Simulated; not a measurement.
# PPd3: a trial structure relaxed

Aim: relax PPd3 from this start, BiF3 (D0_3) type (Fm-3m, No. 225), and see where it ends.

Computed with an electronic-structure code (DFT PBE, scalar-relativistic, plane waves, PAW, unless a step's input says otherwise).

## Step 1: The structure to begin with

The structure is cubic, space group Fm-3m (No. 225). Conventional cell: a = 6.263 Å, b = 6.263 Å, c = 6.263 Å, α = 90.00°, β = 90.00°, γ = 90.00°. P (site symmetry m-3m) has 8 Pd at 2.71 Å as nearest neighbours. Around Pd (site symmetry m-3m) lie 8 Pd at 2.71 Å. Pd (site symmetry -43m) is surrounded by 4 P at 2.71 Å and 4 Pd at 2.71 Å.

Structure file:

```
CELL_PARAMETERS angstrom
0.00000 3.13167 3.13167
3.13167 0.00000 3.13167
3.13167 3.13167 0.00000
ATOMIC_POSITIONS crystal
P 0.00000 0.00000 0.00000
Pd 0.50000 0.50000 0.50000
Pd 0.25000 0.25000 0.25000
Pd 0.75000 0.75000 0.75000
```

This is candidate A: BiF3 (D0_3) type (Fm-3m, No. 225).

## Step 2: A first look at the start (candidate A)

Input file input.yaml:

```yaml
crystal:
  lattice:
    - [0.0, 3.1316724152, 3.1316724152]
    - [3.1316724152, 0.0, 3.1316724152]
    - [3.1316724152, 3.1316724152, 0.0]
  atoms:
    - { symbol: P, position: [0.0, 0.0, 0.0] }
    - { symbol: Pd, position: [0.5, 0.5, 0.5] }
    - { symbol: Pd, position: [0.25, 0.25, 0.25] }
    - { symbol: Pd, position: [0.75, 0.75, 0.75] }
basis:
  ecutwfc: 420
kpoints:
  mp_grid: { grid: [6, 6, 6] }
hamiltonian:
  xc: pbe
scf:
  occupations: { method: gaussian, width: 0.1 }
  lower_state_search: "off"
output:
  forces: true
  stress: true
  eigenvalues: true
```

The run is started by

```bash
> dft run input.yaml --threads 1 --pin off --max-ram 2560MiB --backend cpu --events-out ev --progress --plain --runs-dir out
```

Log, shortened:

```text
[...]
SCF converged after 6 iterations
Free energy (F): -21674.625119 eV
[...]
E sigma→0 (E₀):  -21674.616472 eV
Entropy (-TS):   -0.017294 eV (-4.324 meV/atom)
Fermi energy:    16.906797 eV
[...]
--- Forces (eV/Å), atoms counted from 1 ---
  atom   1  P     -0.00000000     0.00000000     0.00000000
  atom   2  Pd     0.00000000    -0.00000000    -0.00000000
  atom   3  Pd     0.00000000     0.00000000     0.00000000
  atom   4  Pd    -0.00000000     0.00000000    -0.00000000
[...]
--- Stress (GPa, compression-positive) ---
       -5.380486       0.000000      -0.000000
        0.000000      -5.380486       0.000000
       -0.000000      -0.000000      -5.380486
  P = ⅓ Tr σ = -5.3805 GPa (-53.805 kbar)
--- Band table (eV; the first three rows and the last of 16) ---
[...]
```

It took 2 s on 1 thread of Intel Xeon 6975P-C (Granite Rapids), shared host; peak memory 0.34 GiB.

From the probe: pressure -5.4 GPa, largest force 0.00 eV/Å, gap on this mesh none (metal). Stress or forces are large, so a loose relaxation on a coarse mesh comes first.

## Step 3: Rough relaxation on the coarse mesh (candidate A)

input.yaml: that of step 2 with these lines changed.

```diff
@@ -23 +23,6 @@
   eigenvalues: true
+relax:
+  adjacent_minimum: "off"
+  f_tol: 0.04
+  max_steps: 70
+  cell: { stress_tol: 0.4 }
```

The run is started by

```bash
> dft run input.yaml --threads 1 --pin off --max-ram 2560MiB --backend cpu --events-out ev --progress --plain --runs-dir out
```

Log:

```text
Warning: RAYON_NUM_THREADS=1 ignored (pool sized by the plan → 1); use --threads N
Engine: dft, x86_64-unknown-linux-gnu
Pseudopotentials: kind: paw
Pseudopotential: P, paw, valence charge 5, recommended cutoff 420 eV (normal), P.paw
Pseudopotential: Pd, paw, valence charge 18, recommended cutoff 420 eV (normal), Pd.paw
Functional definition: PBE
  parameter kappa = 0.804
  parameter beta = 0.06672455060314922
  exchange = pbe_x(kappa = kappa, mu = beta*pi^2/3)
  correlation = pbe_c(beta = beta)
Crystal: 4 atoms, lattice volume = 61.427 Å³
Basis set: ecut = 420 eV, 1243 PW (Γ), exchange–correlation on 60×60×60 points (8 copies of the dense FFT grid, shifted against one another)
Bands: 36, of which v1, the nominal top of the filled ones, is band 30 counted from 1 (29 counted from 0)
Symmetry: 48 space group operations
Space group: Fm-3m (ITA 225), of the structure as read, at distance tolerance 3.9e-5 Å
k-points: 16 of 216
Non-local potential: P, projectors of the file, l = 0: 2, l = 1: 2, l = 2: 2
Non-local potential: Pd, projectors of the file, l = 0: 2, l = 1: 2, l = 2: 2, l = 3: 1
PAW form: soft (Blöchl's): semilocal exchange-correlation on the pseudo side does not see the compensation charge
PAW one-centre angular grid: P, 110 points (default); XC on 64 Gauss nodes
PAW one-centre angular grid: Pd, 590 points (default); XC on 64 Gauss nodes
Initial density: superposition of atomic densities (neutral atoms: chi_scale 0, normalization atom), corrected by the library's trained network
Initial wavefunctions: pseudopotential atomic-orbital guess
Functional: x = pbe(κ = 0.804, μ = 0.2195149727645171), c = pbe(β = 0.06672455060314922)
SCF iter   1: F=—  HF=-21674.623994 eV  |F-HF|=—  |Δ(HF+E_count)|=         —  Δρ=2.39e-3  dr2=1.68e-3  ethr=1.77e-3  ⟨swp⟩=5.9  Hψ=2345  notcnv=0
preconditioner: auto → Kerker (q_TF=auto, 2.710 Å⁻¹)  [metal: Δε(μ)=0.064 eV  Ē_g=7.539 eV  σ=0.100 eV  W_gap=0.35  n_scr=14 (ndim 8)  ℏωp=28.0 eV  f_vac=0.000  D(μ)=3.47/eV (n_scr^D=26)]
SCF iter   2: F=—  HF=-21674.624809 eV  |F-HF|=—  |Δ(HF+E_count)|=   8.15e-4  Δρ=1.32e-3  dr2=5.14e-4  ethr=2.85e-6  ⟨swp⟩=2.1  Hψ=990  notcnv=0
SCF iter   3: F=—  HF=-21674.625123 eV  |F-HF|=—  |Δ(HF+E_count)|=   3.14e-4  Δρ=2.76e-4  dr2=6.09e-5  ethr=8.71e-7  ⟨swp⟩=2.0  Hψ=774  notcnv=0
SCF iter   4: F=—  HF=-21674.625120 eV  |F-HF|=—  |Δ(HF+E_count)|=   3.45e-6  Δρ=8.49e-5  dr2=6.12e-6  ethr=1.03e-7  ⟨swp⟩=2.4  Hψ=810  notcnv=0
SCF iter   5: F=—  HF=-21674.625119 eV  |F-HF|=—  |Δ(HF+E_count)|=   8.48e-7  Δρ=1.90e-5  dr2=1.81e-7  ethr=1.04e-8  ⟨swp⟩=2.4  Hψ=881  notcnv=0
SCF iter   6: F=-21674.625119 eV  HF=-21674.625119 eV  |F-HF|=3.45e-9  |Δ(HF+E_count)|=   5.00e-8  Δρ=5.92e-6  dr2=1.40e-8  ethr=1.69e-10  ⟨swp⟩=7.9  Hψ=2220  notcnv=0
SCF 1 converged in 6 iterations: F = -21674.625119 eV  dr2 = 1.40e-8
relax step   1: F+E_penalty+E_count = -21674.62511918 eV  Δ(F+E_penalty+E_count) = +0.000e0 eV  max|allowed force component| = 1.156e-17 eV/Å  Δτ_max = 0.0000 Å  P = -5.380 GPa  Ω = 61.427 Å³  (6 SCF iters, dr2 threshold 1.00e-7 eV, accepted)
Crystal: 4 atoms, lattice volume = 57.784 Å³
Basis set: ecut = 420 eV, 1139 PW (Γ), exchange–correlation on 60×60×60 points (8 copies of the dense FFT grid, shifted against one another)
Initial density: handed on by an earlier stage of this run
Initial wavefunctions: those handed on with the density
iter 1 solved again at ethr=1.19e-4 eV; its pass at ethr=3.10e-3 eV (dr2=7.03e-2 eV) is discarded
SCF iter   1: F=—  HF=-21674.662469 eV  |F-HF|=—  |Δ(HF+E_count)|=         —  Δρ=8.56e-3  dr2=7.05e-2  ethr=1.19e-4  ⟨swp⟩=1.0  Hψ=3070  notcnv=0
preconditioner: auto → Kerker (q_TF=auto, 2.738 Å⁻¹)  [metal: Δε(μ)=0.020 eV  Ē_g=7.950 eV  σ=0.100 eV  W_gap=0.11  n_scr=14 (ndim 8)  ℏωp=28.9 eV  f_vac=0.000  D(μ)=4.08/eV (n_scr^D=58)]
SCF iter   2: F=—  HF=-21674.652959 eV  |F-HF|=—  |Δ(HF+E_count)|=   9.51e-3  Δρ=4.67e-3  dr2=2.32e-2  ethr=1.19e-4  ⟨swp⟩=1.0  Hψ=576  notcnv=0
SCF iter   3: F=—  HF=-21674.648249 eV  |F-HF|=—  |Δ(HF+E_count)|=   4.71e-3  Δρ=9.20e-4  dr2=9.31e-4  ethr=3.92e-5  ⟨swp⟩=1.1  Hψ=578  notcnv=0
SCF iter   4: F=—  HF=-21674.648097 eV  |F-HF|=—  |Δ(HF+E_count)|=   1.53e-4  Δρ=2.45e-4  dr2=2.10e-5  ethr=1.58e-6  ⟨swp⟩=2.0  Hψ=720  notcnv=0
SCF iter   5: F=—  HF=-21674.648087 eV  |F-HF|=—  |Δ(HF+E_count)|=   9.60e-6  Δρ=3.61e-5  dr2=4.75e-7  ethr=3.56e-8  ⟨swp⟩=2.1  Hψ=790  notcnv=0
SCF iter   6: F=-21674.648087 eV  HF=-21674.648087 eV  |F-HF|=3.57e-10  |Δ(HF+E_count)|=   1.12e-7  Δρ=6.11e-6  dr2=1.50e-8  ethr=6.78e-10  ⟨swp⟩=5.8  Hψ=2154  notcnv=0
SCF 2 converged in 6 iterations: F = -21674.648087 eV  dr2 = 1.50e-8
relax step   2: F+E_penalty+E_count = -21674.64808716 eV  Δ(F+E_penalty+E_count) = -2.297e-2 eV  max|allowed force component| = 1.874e-16 eV/Å  Δτ_max = 0.0000 Å  P = +4.072 GPa  Ω = 57.784 Å³  energy of the carried Pulay correction = +1.248e-3 eV  (6 SCF iters, dr2 threshold 4.00e-7 eV, accepted)
Crystal: 4 atoms, lattice volume = 59.299 Å³
iter 1 solved again at ethr=2.07e-5 eV; its pass at ethr=3.10e-3 eV (dr2=1.22e-2 eV) is discarded
SCF iter   1: F=—  HF=-21674.667611 eV  |F-HF|=—  |Δ(HF+E_count)|=         —  Δρ=3.67e-3  dr2=1.37e-2  ethr=2.07e-5  ⟨swp⟩=1.2  Hψ=2534  notcnv=0
preconditioner: auto → Kerker (q_TF=auto, 2.726 Å⁻¹)  [metal: Δε(μ)=0.040 eV  Ē_g=7.816 eV  σ=0.100 eV  W_gap=0.22  n_scr=14 (ndim 8)  ℏωp=28.5 eV  f_vac=0.000  D(μ)=3.65/eV (n_scr^D=26)]
SCF iter   2: F=—  HF=-21674.665805 eV  |F-HF|=—  |Δ(HF+E_count)|=   1.81e-3  Δρ=2.02e-3  dr2=4.58e-3  ethr=2.07e-5  ⟨swp⟩=1.0  Hψ=576  notcnv=0
SCF iter   3: F=—  HF=-21674.664881 eV  |F-HF|=—  |Δ(HF+E_count)|=   9.24e-4  Δρ=4.02e-4  dr2=1.85e-4  ethr=7.76e-6  ⟨swp⟩=1.0  Hψ=576  notcnv=0
SCF iter   4: F=—  HF=-21674.664852 eV  |F-HF|=—  |Δ(HF+E_count)|=   2.96e-5  Δρ=1.10e-4  dr2=4.06e-6  ethr=3.14e-7  ⟨swp⟩=2.0  Hψ=698  notcnv=0
iter 5 did not close the SCF: its close was put off for the readings that it lacked (scf_convergence_deferred on its scf_iter line)
SCF iter   5: F=-21674.664852 eV  HF=-21674.664852 eV  |F-HF|=1.23e-8  |Δ(HF+E_count)|=   4.12e-7  Δρ=1.63e-5  dr2=1.08e-7  ethr=6.89e-9  ⟨swp⟩=2.1  Hψ=785  notcnv=0
SCF iter   6: F=-21674.664852 eV  HF=-21674.664852 eV  |F-HF|=3.18e-9  |Δ(HF+E_count)|=   2.39e-8  Δρ=4.28e-6  dr2=7.40e-9  ethr=1.83e-10  ⟨swp⟩=2.8  Hψ=1983  notcnv=0
SCF 3 converged in 6 iterations: F = -21674.664852 eV  dr2 = 7.40e-9
relax step   3: F+E_penalty+E_count = -21674.66485219 eV  Δ(F+E_penalty+E_count) = -1.677e-2 eV  max|allowed force component| = 2.614e-16 eV/Å  Δτ_max = 0.0000 Å  P = -0.300 GPa  Ω = 59.299 Å³  energy of the carried Pulay correction = +7.200e-4 eV  (6 SCF iters, dr2 threshold 4.00e-7 eV, accepted)
Initial wavefunctions: pseudopotential atomic-orbital guess (no wavefunctions were taken with the density)
iter 1 solved again at ethr=5.44e-8 eV; its pass at ethr=3.10e-3 eV (dr2=3.21e-5 eV) is discarded
SCF iter   1: F=—  HF=-21674.664044 eV  |F-HF|=—  |Δ(HF+E_count)|=         —  Δρ=8.40e-5  dr2=7.37e-7  ethr=5.44e-8  ⟨swp⟩=3.4  Hψ=3733  notcnv=0
preconditioner: auto → Kerker (q_TF=auto, 2.726 Å⁻¹)  [metal: Δε(μ)=0.037 eV  Ē_g=7.795 eV  σ=0.100 eV  W_gap=0.21  n_scr=14 (ndim 8)  ℏωp=28.5 eV  f_vac=0.000  D(μ)=3.74/eV (n_scr^D=50)]
SCF iter   2: F=—  HF=-21674.664045 eV  |F-HF|=—  |Δ(HF+E_count)|=   4.14e-7  Δρ=4.30e-5  dr2=1.99e-7  ethr=1.25e-9  ⟨swp⟩=2.0  Hψ=981  notcnv=0
SCF iter   3: F=—  HF=-21674.664045 eV  |F-HF|=—  |Δ(HF+E_count)|=   8.89e-8  Δρ=7.51e-6  dr2=8.16e-9  ethr=3.37e-10  ⟨swp⟩=2.0  Hψ=1049  notcnv=0
iter 4 did not close the SCF: its close was put off for the readings that it lacked (scf_convergence_deferred on its scf_iter line)
SCF iter   4: F=-21674.664045 eV  HF=-21674.664045 eV  |F-HF|=2.91e-11  |Δ(HF+E_count)|=   4.28e-9  Δρ=6.74e-7  dr2=1.00e-10  ethr=1.38e-11  ⟨swp⟩=2.1  Hψ=789  notcnv=0
iter 5 did not close the SCF: its close was put off for the readings that it lacked (scf_convergence_deferred on its scf_iter line)
SCF iter   5: F=-21674.664045 eV  HF=-21674.664045 eV  |F-HF|=7.28e-12  |Δ(HF+E_count)|=  6.55e-11  Δρ=1.14e-7  dr2=1.17e-11  ethr=1.00e-12  ⟨swp⟩=1.0  Hψ=576  notcnv=0
SCF iter   6: F=-21674.664045 eV  HF=-21674.664045 eV  |F-HF|=0.00e0  |Δ(HF+E_count)|=    0.00e0  Δρ=3.34e-8  dr2=9.40e-13  ethr=1.00e-12  ⟨swp⟩=2.2  Hψ=1491  notcnv=0
SCF 4 converged in 6 iterations: F = -21674.664045 eV  dr2 = 9.40e-13
relax step   4: F+E_penalty+E_count = -21674.66404479 eV  Δ(F+E_penalty+E_count) = +8.074e-4 eV  max|allowed force component| = 1.874e-16 eV/Å  Δτ_max = 0.0000 Å  P = -0.284 GPa  Ω = 59.299 Å³  stress off target by 2.84e-1 GPa  SCF on the basis re-selected at this cell (its energy is not comparable with the rows above)  (6 SCF iters)
basis re-selected at this cell: Δ(F+E_penalty+E_count) = +8.074e-4 eV, ΔP = +0.017 GPa vs the last step (what re-selecting the basis moved, of the pressure what is left beyond the Pulay correction that the steps carried, after the strain that the cell walked since its last selection, with what the two solves' SCF thresholds leave and, on support functions, any second-order correction that the steps lacked; it is no measure of the basis error at this ecutwfc). This SCF's stress stands 2.84e-1 GPa from its target on what of the cell is left free (relax.cell.stress_tol is 4.00e-1 GPa) and its largest allowed force component is 1.87e-16 eV/Å (relax.f_tol is 4.00e-2 eV/Å): within both
SCF converged after 6 iterations
Free energy (F): -21674.664045 eV
Harris-Foulkes:  -21674.664045 eV  (|F-HF|=0.00e0)
Internal energy: -21674.645363 eV  (E = F + TS)
E sigma→0 (E₀):  -21674.654704 eV
Entropy (-TS):   -0.018682 eV (-4.670 meV/atom)
Fermi energy:    17.744613 eV
--- Per-component energies (eV) ---
  E_band       = -477.237663
  E_kinetic    = 1612.673543
  E_local      = -6265.432407  (includes V_loc(G=0)·N_el)
  E_nonlocal   = 686.408335
  E_hartree    = 2591.598094
  E_xc         = -567.334643
  E_vxc        = -695.607370  (∫ρ·V_xc dr)
  E_paw        = -11821.795175  (= ΣΔE_a)
  E_vpaw       = -998.476528  (= ΣTr[D̂ρ^β])
  E_aug_tail   = 0.000612  (compensation charges beyond the density's cutoff)
  E_ewald      = -7910.763722
  E_smearing   = -0.018682  (= −TS)
  E_closure    = -0.000000  (closes the sum)
  Σ components = -21674.664045   (vs F -21674.664045, Δ=0.00e0)
--- Forces (eV/Å), atoms counted from 1 ---
  atom   1  P      0.00000000    -0.00000000    -0.00000000
  atom   2  Pd     0.00000000    -0.00000000     0.00000000
  atom   3  Pd     0.00000000    -0.00000000    -0.00000000
  atom   4  Pd     0.00000000     0.00000000     0.00000000
  max |Σ_I F_I| component: 9.25e-18 eV/Å
--- Stress (GPa, compression-positive) ---
       -0.283864       0.000000       0.000000
        0.000000      -0.283864       0.000000
        0.000000       0.000000      -0.283864
  P = ⅓ Tr σ = -0.2839 GPa (-2.839 kbar)
--- Band table (eV; the first three rows and the last of 16) ---
  k-point 0: bands = ["-66.6353", "-66.6218", "-66.2040", "-32.4000", "-32.4000", "-32.4000", "-32.3795", "-32.3795", "-32.3795", "-31.9447", "-31.9447", "-31.9447", "5.8188", "12.4162", "12.4162", "12.4162", "12.8369", "12.8369", "14.3252", "14.3252", "14.3252", "16.2833", "16.2833", "16.2833", "16.5688", "16.6662", "16.6662", "16.7025", "16.7025", "19.2829", "19.2829", "19.2829", "23.6085", "23.6085", "23.6085", "26.2077"]
  k-point 1: bands = ["-66.6340", "-66.6225", "-66.2046", "-32.4114", "-32.4037", "-32.4037", "-32.3780", "-32.3780", "-32.3656", "-31.9479", "-31.9425", "-31.9425", "6.0243", "12.1096", "12.3106", "12.3106", "13.2166", "13.2166", "14.2818", "14.2818", "14.3160", "15.5808", "15.8817", "15.8817", "16.6426", "16.6426", "16.7581", "16.7581", "17.1994", "19.3996", "19.3996", "19.5800", "22.0342", "23.4395", "23.4395", "26.4862"]
  k-point 2: bands = ["-66.6309", "-66.6244", "-66.2058", "-32.4101", "-32.4099", "-32.4099", "-32.3763", "-32.3763", "-32.3639", "-31.9522", "-31.9381", "-31.9381", "6.4832", "11.6709", "12.3436", "12.3436", "13.7001", "13.7001", "13.8296", "14.3341", "14.3341", "15.2736", "15.2736", "15.2977", "16.5502", "16.5502", "16.6608", "16.6608", "17.7304", "18.6654", "19.5777", "19.5777", "22.3240", "22.9155", "22.9155", "26.7149"]
  k-point 15: bands = ["-66.6278", "-66.6261", "-66.2073", "-32.4536", "-32.4269", "-32.4091", "-32.3746", "-32.3446", "-32.3420", "-31.9607", "-31.9372", "-31.9275", "6.8720", "11.7876", "12.3775", "13.1891", "13.5511", "13.9099", "13.9215", "14.1892", "14.3686", "14.9638", "15.2504", "15.4775", "15.9225", "16.3104", "16.3667", "16.6321", "16.9730", "17.0930", "17.3018", "21.1844", "23.2043", "23.9648", "24.1914", "26.7144"]
--- Relaxed structure (3 steps of the walk, 3 accepted, 1 SCFs on fresh bases) ---
  F+E_penalty+E_count = -21674.66404479 eV   max|allowed force component| = 1.874e-16 eV/Å   (the final SCF, on the basis selected at the relaxed cell)
  cell:  # Å, volume = 59.2990 Å³
    - [4.7769112808396156e-34, 3.095084402505141, 3.095084402505141]
    - [3.095084402505141, 3.694144723849303e-34, 3.095084402505141]
    - [3.095084402505141, 3.095084402505141, -3.5349143478213157e-34]
  atoms:
    - { symbol: P, position: [2.350033482399905e-33, -2.2963824922573736e-33, -1.2389775298213658e-33] }
    - { symbol: Pd, position: [0.5, 0.5, 0.5] }
    - { symbol: Pd, position: [0.25, 0.25, 0.25] }
    - { symbol: Pd, position: [0.7500000000000001, 0.7500000000000001, 0.7500000000000001] }
```

Wall time 8 s (1 thread of Intel Xeon 6975P-C (Granite Rapids), shared host); peak memory 0.36 GiB.

Step by step:

| step | E - E(step 1) (eV/cell) | largest force component (eV/Å) | pressure (GPa) | volume (Å³) |
| --- | --- | --- | --- | --- |
| 1 | 0.0000 | 0.0000 | -5.38 | 61.43 |
| 2 | -0.0230 | 0.0000 | 4.07 | 57.78 |
| 3 | -0.0397 | 0.0000 | -0.30 | 59.30 |
| 4 | -0.0389 | 0.0000 | -0.28 | 59.30 |

Step 1 is the start. Step 4 repeats the geometry before it on a plane-wave basis chosen anew for that cell, so its energy need not be comparable with the rows above.

Lengths and angles in the start's conventional setting:

|  | before | after | change |
| --- | --- | --- | --- |
| a (Å) | 6.263 | 6.190 | -1.2 % |
| b (Å) | 6.263 | 6.190 | -1.2 % |
| c (Å) | 6.263 | 6.190 | -1.2 % |
| volume (Å³/atom) | 15.36 | 14.82 | -3.5 % |
| shortest distance (Å) | 2.712 | 2.680 | -1.2 % |
| space group (0.01 Å) | Fm-3m | Fm-3m | same |

Forces and stress were held to the start's 48 operations: a distortion of lower symmetry was not tested.

(Continued in part 2 of 2.)
